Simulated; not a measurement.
# Bi3PO3: a trial structure relaxed

Aim: relax a trial structure of Bi3PO3 and see where it ends.

Method: DFT PBE, scalar-relativistic, plane waves, PAW.

2 further runs of the same task are left out: 1 that didn't finish, 1 set aside as unsound or not needed.

### 1 The system as given

It takes space group Pm-3m (No. 221, cubic). The conventional cell has a = 5.222 Å, b = 5.222 Å, c = 5.222 Å, α = 90.00°, β = 90.00°, γ = 90.00°. Around Bi (site symmetry 4/mmm) lie 2 P at 2.61 Å and 4 O at 2.61 Å. P (site symmetry m-3m) has 6 Bi at 2.61 Å as nearest neighbours. O (site symmetry 4/mmm) has 4 Bi at 2.61 Å as nearest neighbours.

As a file:

```cif
data_structure
_symmetry_space_group_name_H-M 'Pm-3m'
_symmetry_Int_Tables_number 221
_cell_length_a 5.2221
_cell_length_b 5.2221
_cell_length_c 5.2221
_cell_angle_alpha 90.000
_cell_angle_beta 90.000
_cell_angle_gamma 90.000
_cell_volume 142.41
loop_
_atom_site_label
_atom_site_type_symbol
_atom_site_symmetry_multiplicity
_atom_site_Wyckoff_symbol
_atom_site_fract_x
_atom_site_fract_y
_atom_site_fract_z
_atom_site_occupancy
Bi1 Bi 3 c 0.50000 0.50000 0.00000 1
P1 P 1 b 0.50000 0.50000 0.50000 1
O1 O 3 d 0.50000 0.00000 0.00000 1
```

A structure generator made this guess: species swapped into a database cell of Ce3GaBr3 (Pm-3m, No. 221), with Bi on the Ce sites, P on the Ga sites and O on the Br sites. The dimensions are guesses.

### 2 The guess as it stands, on a coarse mesh

Contents of input.yaml:

```yaml
crystal:
  lattice:
    - [5.22214268, 0.0, 0.0]
    - [0.0, 5.22214268, 0.0]
    - [0.0, 0.0, 5.22214268]
  atoms:
    - { symbol: Bi, position: [0.5, 0.5, 0.0] }
    - { symbol: Bi, position: [0.0, 0.5, 0.5] }
    - { symbol: Bi, position: [0.5, 0.0, 0.5] }
    - { symbol: P, position: [0.5, 0.5, 0.5] }
    - { symbol: O, position: [0.5, 0.0, 0.0] }
    - { symbol: O, position: [0.0, 0.5, 0.0] }
    - { symbol: O, position: [0.0, 0.0, 0.5] }
basis:
  ecutwfc: 420
kpoints:
  mp_grid: { grid: [4, 4, 4] }
hamiltonian:
  xc: pbe
scf:
  occupations: { method: gaussian, width: 0.1 }
  lower_state_search: "off"
output:
  forces: true
  stress: true
  eigenvalues: true
```

Command:

```console
$ dft run input.yaml --threads 1 --pin off --max-ram 2048MiB --backend cpu --events-out ev --progress --plain --runs-dir out
```

The log of the run, shortened:

```text
[...]
SCF converged after 6 iterations
Free energy (F): -39641.552291 eV
[...]
E sigma→0 (E₀):  -39641.547974 eV
Entropy (-TS):   -0.008635 eV (-1.234 meV/atom)
Fermi energy:    8.792770 eV
[...]
--- Forces (eV/Å), atoms counted from 1 ---
  atom   1  Bi     0.00000000    -0.00000000    -0.00000000
  atom   2  Bi     0.00000000    -0.00000000    -0.00000000
  atom   3  Bi     0.00000000    -0.00000000     0.00000000
  atom   4  P      0.00000000    -0.00000000     0.00000000
  atom   5  O      0.00000000    -0.00000000     0.00000000
  atom   6  O      0.00000000    -0.00000000    -0.00000000
  atom   7  O      0.00000000    -0.00000000    -0.00000000
[...]
--- Stress (GPa, compression-positive) ---
        0.698072       0.000000       0.000000
        0.000000       0.698072       0.000000
        0.000000       0.000000       0.698072
  P = ⅓ Tr σ = 0.6981 GPa (6.981 kbar)
--- Band table (eV; the first three rows and the last of 10) ---
[...]
```

Wall time 6.8 s (1 thread of Arm Neoverse N1, shared host); peak memory 0.37 GiB.

From the probe: pressure 0.7 GPa, largest force 0.00 eV/Å, gap on this mesh none (metal). The relaxation goes to the converged mesh at once.

### 3 Relaxation on the finer mesh

Edit input.yaml of step 2 so:

```diff
@@ -16,3 +16,3 @@
 kpoints:
-  mp_grid: { grid: [4, 4, 4] }
+  mp_grid: { grid: [8, 8, 8] }
 hamiltonian:
@@ -21,3 +21,2 @@
   occupations: { method: gaussian, width: 0.1 }
-  lower_state_search: "off"
 output:
@@ -26 +25,10 @@
   eigenvalues: true
+  write_density: true
+  write_potential: true
+  elf: true
+  volumetric_format: npy
+relax:
+  adjacent_minimum: "off"
+  f_tol: 0.01
+  max_steps: 80
+  cell: { stress_tol: 0.05 }
```

Command:

```console
$ dft run input.yaml --threads 1 --pin off --max-ram 2048MiB --backend cpu --events-out ev --progress --plain --runs-dir out
```

The log of the run:

```text
Warning: RAYON_NUM_THREADS=1 ignored (pool sized by the plan → 1); use --threads N
Engine: dft, aarch64-unknown-linux-gnu
Pseudopotentials: kind: paw
Pseudopotential: Bi, paw, valence charge 15, recommended cutoff 420 eV (normal), Bi.paw
Pseudopotential: P, paw, valence charge 5, recommended cutoff 420 eV (normal), P.paw
Pseudopotential: O, paw, valence charge 6, recommended cutoff 420 eV (normal), O.paw
Functional definition: PBE
  parameter kappa = 0.804
  parameter beta = 0.06672455060314922
  exchange = pbe_x(kappa = kappa, mu = beta*pi^2/3)
  correlation = pbe_c(beta = beta)
Crystal: 7 atoms, lattice volume = 142.412 Å³
Basis set: ecut = 420 eV, 2801 PW (Γ), exchange–correlation on 72×72×72 points (8 copies of the dense FFT grid, shifted against one another)
Bands: 41, of which v1, the nominal top of the filled ones, is band 34 counted from 1 (33 counted from 0)
Symmetry: 48 space group operations
Space group: Pm-3m (ITA 221), of the structure as read, at distance tolerance 5.2e-5 Å
k-points: 35 of 512
Non-local potential: Bi, projectors of the file, l = 0: 2, l = 1: 2, l = 2: 2, l = 3: 2
Non-local potential: P, projectors of the file, l = 0: 2, l = 1: 2, l = 2: 2
Non-local potential: O, projectors of the file, l = 0: 2, l = 1: 2, l = 2: 1
PAW form: soft (Blöchl's): semilocal exchange-correlation on the pseudo side does not see the compensation charge
PAW one-centre angular grid: Bi, 590 points (default); XC on 64 Gauss nodes
PAW one-centre angular grid: P, 110 points (default); XC on 64 Gauss nodes
PAW one-centre angular grid: O, 110 points (default); XC on 64 Gauss nodes
Initial density: superposition of atomic densities (neutral atoms: chi_scale 0, normalization atom), corrected by the library's trained network
Initial wavefunctions: pseudopotential atomic-orbital guess
Functional: x = pbe(κ = 0.804, μ = 0.2195149727645171), c = pbe(β = 0.06672455060314922)
SCF iter   1: F=—  HF=-39641.638888 eV  |F-HF|=—  |Δ(HF+E_count)|=         —  Δρ=7.27e-3  dr2=1.34e-1  ethr=1.77e-3  ⟨swp⟩=7.7  Hψ=6240  notcnv=0
preconditioner: auto → LDOS  [metal: Δε(μ)=0.044 eV  Ē_g=16.626 eV  σ=0.100 eV  W_gap=0.24  n_scr=32 (ndim 8)  ℏωp=25.7 eV  f_vac=0.079  D(μ)=1.43/eV (n_scr^D=6)  β→1.0]
SCF iter   2: F=—  HF=-39641.637622 eV  |F-HF|=—  |Δ(HF+E_count)|=   1.27e-3  Δρ=9.89e-3  dr2=1.42e-1  ethr=1.97e-4  ⟨swp⟩=2.1  Hψ=2565  notcnv=0  defer=56
SCF iter   3: F=—  HF=-39641.615173 eV  |F-HF|=—  |Δ(HF+E_count)|=   2.24e-2  Δρ=1.06e-3  dr2=1.47e-3  ethr=1.97e-4  ⟨swp⟩=2.0  Hψ=1848  notcnv=0  defer=56
SCF iter   4: F=—  HF=-39641.615015 eV  |F-HF|=—  |Δ(HF+E_count)|=   1.58e-4  Δρ=1.65e-4  dr2=3.24e-5  ethr=2.17e-6  ⟨swp⟩=2.5  Hψ=2205  notcnv=0  defer=56
SCF iter   5: F=—  HF=-39641.614765 eV  |F-HF|=—  |Δ(HF+E_count)|=   2.50e-4  Δρ=2.63e-5  dr2=8.17e-7  ethr=4.77e-8  ⟨swp⟩=2.7  Hψ=2688  notcnv=0  defer=44
SCF iter   6: F=-39641.614766 eV  HF=-39641.614766 eV  |F-HF|=1.49e-8  |Δ(HF+E_count)|=   1.06e-6  Δρ=5.59e-6  dr2=3.18e-8  ethr=1.47e-10  ⟨swp⟩=17.1  Hψ=13950  notcnv=0
SCF 1 converged in 6 iterations: F = -39641.614766 eV  dr2 = 3.18e-8
  Residual-converged pass: ⟨swp⟩=1.0  Hψ=1575  notcnv=0  max |occ|·‖R‖ = 7.0e-9 eV (tolerance 1.0e-8 eV)  dr2=3.18e-8  dr2_onsite=6.08e-9  max |Δocc| = 1.2e-9
relax step   1: F+E_penalty+E_count = -39641.61476591 eV  Δ(F+E_penalty+E_count) = +0.000e0 eV  max|allowed force component| = 1.383e-28 eV/Å  Δτ_max = 0.0000 Å  P = +0.848 GPa  Ω = 142.412 Å³  (6 SCF iters, dr2 threshold 1.00e-7 eV, accepted)
Crystal: 7 atoms, lattice volume = 145.430 Å³
Basis set: ecut = 420 eV, 2897 PW (Γ), exchange–correlation on 72×72×72 points (8 copies of the dense FFT grid, shifted against one another)
Initial density: handed on by an earlier stage of this run
Initial wavefunctions: those handed on with the density
iter 1 solved again at ethr=1.01e-5 eV; its pass at ethr=3.10e-3 eV (dr2=6.85e-3 eV) is discarded
SCF iter   1: F=—  HF=-39641.610235 eV  |F-HF|=—  |Δ(HF+E_count)|=         —  Δρ=1.26e-3  dr2=6.88e-3  ethr=1.01e-5  ⟨swp⟩=2.0  Hψ=7464  notcnv=0
preconditioner: auto → LDOS  [insulator: Δε(μ)=0.196 eV  Ē_g=16.531 eV  σ=0.100 eV  W_gap=0.62  n_scr=32 (ndim 8)  ℏωp=25.4 eV  f_vac=0.085  D(μ)=1.47/eV (n_scr^D=6)  ε∞_Penn≈3.4  β→1.0]
SCF iter   2: F=—  HF=-39641.609123 eV  |F-HF|=—  |Δ(HF+E_count)|=   1.11e-3  Δρ=1.15e-3  dr2=2.55e-3  ethr=1.01e-5  ⟨swp⟩=2.0  Hψ=1897  notcnv=0
SCF iter   3: F=—  HF=-39641.608870 eV  |F-HF|=—  |Δ(HF+E_count)|=   2.54e-4  Δρ=7.16e-4  dr2=7.21e-4  ethr=3.75e-6  ⟨swp⟩=2.0  Hψ=1840  notcnv=0
SCF iter   4: F=—  HF=-39641.608760 eV  |F-HF|=—  |Δ(HF+E_count)|=   1.09e-4  Δρ=1.37e-4  dr2=2.96e-5  ethr=1.06e-6  ⟨swp⟩=2.0  Hψ=1666  notcnv=0
SCF iter   5: F=—  HF=-39641.608525 eV  |F-HF|=—  |Δ(HF+E_count)|=   2.35e-4  Δρ=2.77e-5  dr2=9.95e-7  ethr=4.35e-8  ⟨swp⟩=2.1  Hψ=1999  notcnv=0
SCF iter   6: F=-39641.608525 eV  HF=-39641.608525 eV  |F-HF|=6.33e-10  |Δ(HF+E_count)|=   4.85e-8  Δρ=3.59e-6  dr2=1.39e-8  ethr=1.03e-9  ⟨swp⟩=12.8  Hψ=12446  notcnv=0
SCF 2 converged in 6 iterations: F = -39641.608525 eV  dr2 = 1.39e-8
  Residual-converged pass: ⟨swp⟩=1.0  Hψ=1575  notcnv=0  max |occ|·‖R‖ = 7.0e-9 eV (tolerance 1.0e-8 eV)  dr2=1.39e-8  dr2_onsite=1.08e-9  max |Δocc| = 5.7e-10
relax step   2: F+E_penalty+E_count = -39641.60852490 eV  Δ(F+E_penalty+E_count) = +6.241e-3 eV  max|allowed force component| = 1.967e-28 eV/Å  Δτ_max = 0.0000 Å  P = -0.905 GPa  Ω = 145.430 Å³  energy of the carried Pulay correction = -5.436e-3 eV  (6 SCF iters, dr2 threshold 7.00e-7 eV, rejected (line search))
Crystal: 7 atoms, lattice volume = 143.856 Å³
iter 1 solved again at ethr=2.48e-6 eV; its pass at ethr=3.10e-3 eV (dr2=1.68e-3 eV) is discarded
SCF iter   1: F=—  HF=-39641.616526 eV  |F-HF|=—  |Δ(HF+E_count)|=         —  Δρ=6.47e-4  dr2=1.78e-3  ethr=2.48e-6  ⟨swp⟩=2.7  Hψ=7279  notcnv=0
preconditioner: auto → LDOS  [insulator: Δε(μ)=0.210 eV  Ē_g=16.582 eV  σ=0.100 eV  W_gap=0.62  n_scr=32 (ndim 8)  ℏωp=25.5 eV  f_vac=0.081  D(μ)=1.45/eV (n_scr^D=6)  ε∞_Penn≈3.4  β→1.0]
SCF iter   2: F=—  HF=-39641.616225 eV  |F-HF|=—  |Δ(HF+E_count)|=   3.01e-4  Δρ=5.64e-4  dr2=6.07e-4  ethr=2.48e-6  ⟨swp⟩=2.0  Hψ=1906  notcnv=0
SCF iter   3: F=—  HF=-39641.616167 eV  |F-HF|=—  |Δ(HF+E_count)|=   5.89e-5  Δρ=3.48e-4  dr2=1.68e-4  ethr=8.93e-7  ⟨swp⟩=2.0  Hψ=1841  notcnv=0
SCF iter   4: F=—  HF=-39641.616143 eV  |F-HF|=—  |Δ(HF+E_count)|=   2.34e-5  Δρ=6.77e-5  dr2=6.87e-6  ethr=2.46e-7  ⟨swp⟩=2.0  Hψ=1661  notcnv=0
SCF iter   5: F=—  HF=-39641.615879 eV  |F-HF|=—  |Δ(HF+E_count)|=   2.64e-4  Δρ=1.05e-5  dr2=1.63e-7  ethr=1.01e-8  ⟨swp⟩=2.5  Hψ=2361  notcnv=0
SCF iter   6: F=—  HF=-39641.615887 eV  |F-HF|=—  |Δ(HF+E_count)|=   8.32e-6  Δρ=1.60e-6  dr2=2.76e-9  ethr=2.40e-10  ⟨swp⟩=2.0  Hψ=2056  notcnv=0
SCF iter   7: F=-39641.615887 eV  HF=-39641.615887 eV  |F-HF|=2.18e-11  |Δ(HF+E_count)|=   2.28e-9  Δρ=1.58e-7  dr2=2.62e-11  ethr=1.00e-12  ⟨swp⟩=8.0  Hψ=10821  notcnv=0
SCF 3 converged in 7 iterations: F = -39641.615887 eV  dr2 = 2.62e-11
relax step   3: F+E_penalty+E_count = -39641.61588700 eV  Δ(F+E_penalty+E_count) = -1.121e-3 eV  max|allowed force component| = 5.834e-29 eV/Å  Δτ_max = 0.0000 Å  P = -0.012 GPa  Ω = 143.856 Å³  energy of the carried Pulay correction = -2.616e-3 eV  (7 SCF iters, accepted)
Initial wavefunctions: pseudopotential atomic-orbital guess (no wavefunctions were taken with the density)
iter 1 solved again at ethr=5.99e-7 eV; its pass at ethr=3.10e-3 eV (dr2=4.07e-4 eV) is discarded
SCF iter   1: F=—  HF=-39641.618804 eV  |F-HF|=—  |Δ(HF+E_count)|=         —  Δρ=9.09e-5  dr2=1.18e-6  ethr=5.99e-7  ⟨swp⟩=4.4  Hψ=10913  notcnv=0
preconditioner: auto → LDOS  [insulator: Δε(μ)=0.213 eV  Ē_g=16.581 eV  σ=0.100 eV  W_gap=0.65  n_scr=32 (ndim 8)  ℏωp=25.5 eV  f_vac=0.082  D(μ)=1.46/eV (n_scr^D=6)  ε∞_Penn≈3.4  β→1.0]
SCF iter   2: F=—  HF=-39641.618802 eV  |F-HF|=—  |Δ(HF+E_count)|=   1.43e-6  Δρ=4.64e-5  dr2=2.78e-6  ethr=1.73e-9  ⟨swp⟩=3.1  Hψ=3227  notcnv=0
SCF iter   3: F=—  HF=-39641.618802 eV  |F-HF|=—  |Δ(HF+E_count)|=   4.26e-7  Δρ=1.43e-5  dr2=3.17e-7  ethr=1.73e-9  ⟨swp⟩=2.0  Hψ=2103  notcnv=0
SCF iter   4: F=—  HF=-39641.618802 eV  |F-HF|=—  |Δ(HF+E_count)|=   4.34e-8  Δρ=2.85e-6  dr2=1.17e-8  ethr=4.67e-10  ⟨swp⟩=2.0  Hψ=1653  notcnv=0
SCF iter   5: F=—  HF=-39641.618802 eV  |F-HF|=—  |Δ(HF+E_count)|=   1.97e-9  Δρ=3.02e-7  dr2=1.21e-10  ethr=1.73e-11  ⟨swp⟩=2.0  Hψ=1977  notcnv=0
SCF iter   6: F=-39641.618802 eV  HF=-39641.618802 eV  |F-HF|=1.46e-11  |Δ(HF+E_count)|=  1.96e-10  Δρ=6.67e-8  dr2=5.63e-12  ethr=1.00e-12  ⟨swp⟩=9.0  Hψ=8926  notcnv=0
SCF 4 converged in 6 iterations: F = -39641.618802 eV  dr2 = 5.63e-12
relax step   4: F+E_penalty+E_count = -39641.61880171 eV  Δ(F+E_penalty+E_count) = -2.915e-3 eV  max|allowed force component| = 1.042e-28 eV/Å  Δτ_max = 0.0000 Å  P = +0.019 GPa  Ω = 143.856 Å³  stress off target by 1.87e-2 GPa  SCF on the basis re-selected at this cell (its energy is not comparable with the rows above)  (6 SCF iters)
basis re-selected at this cell: Δ(F+E_penalty+E_count) = -2.915e-3 eV, ΔP = +0.031 GPa vs the last step (what re-selecting the basis moved, of the pressure what is left beyond the Pulay correction that the steps carried, after the strain that the cell walked since its last selection, with what the two solves' SCF thresholds leave and, on support functions, any second-order correction that the steps lacked; it is no measure of the basis error at this ecutwfc). This SCF's stress stands 1.87e-2 GPa from its target on what of the cell is left free (relax.cell.stress_tol is 5.00e-2 GPa) and its largest allowed force component is 1.04e-28 eV/Å (relax.f_tol is 1.00e-2 eV/Å): within both
SCF converged after 6 iterations
Free energy (F): -39641.618802 eV
Harris-Foulkes:  -39641.618802 eV  (|F-HF|=1.46e-11)
Internal energy: -39641.611478 eV  (E = F + TS)
E sigma→0 (E₀):  -39641.615140 eV
Entropy (-TS):   -0.007324 eV (-1.046 meV/atom)
Fermi energy:    8.497336 eV
--- Per-component energies (eV) ---
  E_band       = -356.826477
  E_kinetic    = 1488.296633
  E_local      = -5805.096157  (includes V_loc(G=0)·N_el)
  E_nonlocal   = 1867.083133
  E_hartree    = 1918.920745
  E_xc         = -736.912132
  E_vxc        = -775.350397  (∫ρ·V_xc dr)
  E_paw        = -33029.505971  (= ΣΔE_a)
  E_vpaw       = -969.606778  (= ΣTr[D̂ρ^β])
  E_aug_tail   = 0.005669  (compensation charges beyond the density's cutoff)
  E_ewald      = -5344.403399
  E_smearing   = -0.007324  (= −TS)
  E_closure    = 0.000000  (closes the sum)
  Σ components = -39641.618802   (vs F -39641.618802, Δ=0.00e0)
--- Forces (eV/Å), atoms counted from 1 ---
  atom   1  Bi     0.00000000    -0.00000000     0.00000000
  atom   2  Bi     0.00000000    -0.00000000     0.00000000
  atom   3  Bi     0.00000000    -0.00000000     0.00000000
  atom   4  P     -0.00000000    -0.00000000     0.00000000
  atom   5  O     -0.00000000     0.00000000     0.00000000
  atom   6  O      0.00000000     0.00000000    -0.00000000
  atom   7  O      0.00000000    -0.00000000     0.00000000
  max |Σ_I F_I| component: 2.13e-28 eV/Å
--- Stress (GPa, compression-positive) ---
        0.018714      -0.000000      -0.000000
       -0.000000       0.018714       0.000000
       -0.000000       0.000000       0.018714
  P = ⅓ Tr σ = 0.0187 GPa (0.187 kbar)
--- Band table (eV; the first three rows and the last of 35) ---
  k-point 0: bands = ["-14.7825", "-14.6468", "-14.6468", "-14.6468", "-14.6055", "-14.6055", "-14.5619", "-14.5619", "-14.5149", "-14.5149", "-14.5149", "-14.5121", "-14.5121", "-14.5121", "-14.4524", "-8.5203", "-7.7226", "-7.7226", "-4.5350", "-1.0970", "-1.0970", "2.2297", "2.2297", "2.2297", "2.6441", "5.0321", "5.0321", "5.0321", "5.6895", "5.6895", "5.6895", "7.4137", "7.4137", "7.4137", "12.9430", "12.9430", "12.9430", "13.1428", "13.1428", "13.1428", "13.2139"]
  k-point 1: bands = ["-14.7757", "-14.6466", "-14.6420", "-14.6420", "-14.6096", "-14.6042", "-14.5607", "-14.5584", "-14.5202", "-14.5202", "-14.5149", "-14.5123", "-14.5122", "-14.5122", "-14.4551", "-8.4877", "-7.7461", "-7.7212", "-4.5497", "-1.2971", "-1.1801", "2.0049", "2.2826", "2.2826", "3.1008", "4.9999", "4.9999", "5.2853", "5.6385", "5.6385", "6.0628", "7.4047", "7.4047", "7.4047", "12.4289", "12.4289", "12.5365", "12.8077", "12.9862", "12.9862", "13.2402"]
  k-point 2: bands = ["-14.7573", "-14.6460", "-14.6283", "-14.6283", "-14.6217", "-14.6015", "-14.5575", "-14.5484", "-14.5350", "-14.5350", "-14.5149", "-14.5129", "-14.5123", "-14.5123", "-14.4625", "-8.3949", "-7.8167", "-7.7178", "-4.5891", "-1.6724", "-1.3661", "1.6046", "2.4237", "2.4237", "4.1630", "4.8773", "4.8773", "5.5502", "5.5502", "5.9543", "6.8894", "7.3829", "7.3829", "7.4163", "11.5822", "11.9632", "11.9839", "11.9839", "12.9004", "12.9004", "13.3076"]
  k-point 34: bands = ["-14.6684", "-14.6684", "-14.6684", "-14.5884", "-14.5884", "-14.5884", "-14.5741", "-14.5741", "-14.5741", "-14.5392", "-14.5026", "-14.5026", "-14.4814", "-14.4814", "-14.4814", "-7.9021", "-7.9021", "-7.9021", "-3.5528", "-2.8931", "-2.8931", "-2.8931", "6.3842", "6.6268", "6.6268", "6.6268", "7.0093", "7.0093", "7.0093", "7.6005", "7.6005", "7.6005", "7.6948", "7.6948", "9.1295", "9.1295", "9.3397", "9.3397", "9.3397", "10.8736", "11.6883"]
--- Relaxed structure (3 steps of the walk, 2 accepted, 1 SCFs on fresh bases) ---
  F+E_penalty+E_count = -39641.61880171 eV   max|allowed force component| = 1.042e-28 eV/Å   (the final SCF, on the basis selected at the relaxed cell)
  cell:  # Å, volume = 143.8564 Å³
    - [5.239740019321484, -2.5679065925163143e-34, -2.5679065925163143e-34]
    - [-2.5679065925163143e-34, 5.239740019321484, -1.6049416203226965e-35]
    - [-2.5679065925163143e-34, 1.6049416203226965e-35, 5.239740019321484]
  atoms:
    - { symbol: Bi, position: [0.5, 0.5, -5.111395231580315e-47] }
    - { symbol: Bi, position: [-5.318801773083469e-46, 0.5, 0.5] }
    - { symbol: Bi, position: [0.5, 2.5715270647856785e-46, 0.5] }
    - { symbol: P, position: [0.5, 0.5, 0.5] }
    - { symbol: O, position: [0.5, -1.0062959133497117e-46, -6.393253186540532e-48] }
    - { symbol: O, position: [2.954901752889528e-46, 0.5, -5.111228183785934e-47] }
    - { symbol: O, position: [3.402108744182154e-46, 2.3479569786982416e-46, 0.5] }
```

It took 1.8 min on 1 thread of Arm Neoverse N1, shared host; peak memory 0.48 GiB.

Relaxation path:

| step | energy from step 1 (eV/cell) | largest force component (eV/Å) | pressure (GPa) | volume (Å³) |
| --- | --- | --- | --- | --- |
| 1 | 0.0000 | 0.0000 | 0.85 | 142.41 |
| 2 | 0.0062 | 0.0000 | -0.90 | 145.43 |
| 3 | -0.0011 | 0.0000 | -0.01 | 143.86 |
| 4 | -0.0040 | 0.0000 | 0.02 | 143.86 |

Step 1 is the start. Step 4 repeats the geometry before it on a plane-wave basis chosen anew for that cell, so its energy need not be comparable with the rows above. Step 2 was tried and not accepted.

|  | before | after | change |
| --- | --- | --- | --- |
| a (Å) | 5.222 | 5.240 | +0.3 % |
| b (Å) | 5.222 | 5.240 | +0.3 % |
| c (Å) | 5.222 | 5.240 | +0.3 % |
| volume (Å³/atom) | 20.34 | 20.55 | +1.0 % |
| shortest distance (Å) | 2.611 | 2.620 | +0.3 % |
| space group (0.01 Å) | Pm-3m | Pm-3m | same |

The run keeps the 48 symmetry operations of the start, so it could not have lowered the symmetry.

Density in a lattice plane of the grid's cell (edges 5.24 and 5.24 Å, at 0.500 of the third edge), which holds Bi and P and O.

Ten even steps from '0' (0.08 e/Å³) to '9' (7.83 e/Å³):
```
753100001357875310000135
321000000135553100000012
000000000011211000000000
000000000000000000000000
000000000000000000000000
000000000000000000000000
221000000000000000000012
553100000000000000000135
875310000000000000001357
986310000000000000001368
875310000000000000001357
553100000000000000000135
221000000000000000000012
000000000000000000000000
000000000000000000000000
000000000000000000000000
000000000011211000000000
321000000135553100000012
753100001357875310000135
974100001369996310000147
```
Columns run along the first of these edges and rows up along the second, over one cell in 24 and 20 even steps from the bottom left corner. Atoms in the plane (fractional): Bi at (0.50, 1.00), Bi at (1.00, 0.50), P at (0.50, 0.50), O at (0.00, 1.00).

ELF in the same plane.

Ten even steps from '0' (0.00) to '9' (0.81):
```
789963235421112453236998
999852234543234543225899
887531124455555442113578
443211123444444432111234
222211123455555432111222
443322235678887653222334
555443357999999975334455
234544479986568997444543
112454589951015998545421
411454589930003998545411
112454589951015998545421
234544479986568997444543
555443357999999975334455
443322235678887653222334
222211123455555432111222
443211123444444432111234
887531124455555442113578
999852234543234543225899
789963235421112453236998
469973235421412453237996
```
Columns run along the first of these edges and rows up along the second, over one cell in 24 and 20 even steps from the bottom left corner. Atoms in the plane (fractional): Bi at (0.50, 1.00), Bi at (1.00, 0.50), P at (0.50, 0.50), O at (0.00, 1.00).

Both are smooth fields of the valence electrons: close to the nuclei they are not physical.

Maxima of ELF outside the ion cores: 0.87 beside O, off the lines to its neighbours, 0.7 Å from O; 0.81 in the shell around P, 0.9 Å from P.

### 4 Changing settings: f_tol 0.05, max_displacement 0.1

Edit input.yaml of step 3 so:

```diff
@@ -23,12 +23,9 @@
   forces: true
+  eigenvalues: true
   stress: true
-  eigenvalues: true
-  write_density: true
-  write_potential: true
-  elf: true
-  volumetric_format: npy
 relax:
   adjacent_minimum: "off"
-  f_tol: 0.01
+  f_tol: 0.05
   max_steps: 80
   cell: { stress_tol: 0.05 }
+  max_displacement: 0.1
```

Command:

```console
$ dft run input.yaml --threads 1 --pin off --max-ram 2048MiB --backend cpu --events-out ev --progress --plain --runs-dir out
```

The log of the run, shortened:

```text
Warning: RAYON_NUM_THREADS=1 ignored (pool sized by the plan → 1); use --threads N
[...]
[... 5 set-up lines as earlier in the session ...]
[...]
Crystal: 7 atoms, lattice volume = 142.412 Å³
[...]
    - [-1.2839532962581572e-34, 1.2839532962581572e-34, 5.23974017006602]
  atoms:
    - { symbol: Bi, position: [0.5, 0.5, 6.388996087443341e-48] }
    - { symbol: Bi, position: [-1.948632567186917e-46, 0.5, 0.5] }
    - { symbol: Bi, position: [0.5, -1.517863078861358e-47, 0.5] }
    - { symbol: P, position: [0.5, 0.5, 0.5] }
    - { symbol: O, position: [0.5, -8.22623522472176e-47, -4.7895943604852146e-48] }
    - { symbol: O, position: [-6.8122357824945846e-46, 0.5, -4.792267125195307e-48] }
    - { symbol: O, position: [-6.1413985679085444e-46, 2.9547413870069223e-47, 0.5] }
```

It took 97 s on 1 thread of Arm Neoverse N1, shared host; peak memory 0.47 GiB.

```
    run     ending  energy change  pressure (GPa)  gap (eV)  force (eV/Å)  cycles     time
 step 3  converged              0             0.0      0.00          0.00       -  1.8 min
variant  converged   0.0 meV/atom             0.0      0.00          0.00       -     97 s
```

Energy and cycle count are those of the reference, so the change (convergence setting and walk settings) left the result and the number of cycles as they were.

(Part 1 of 4 ends here.)
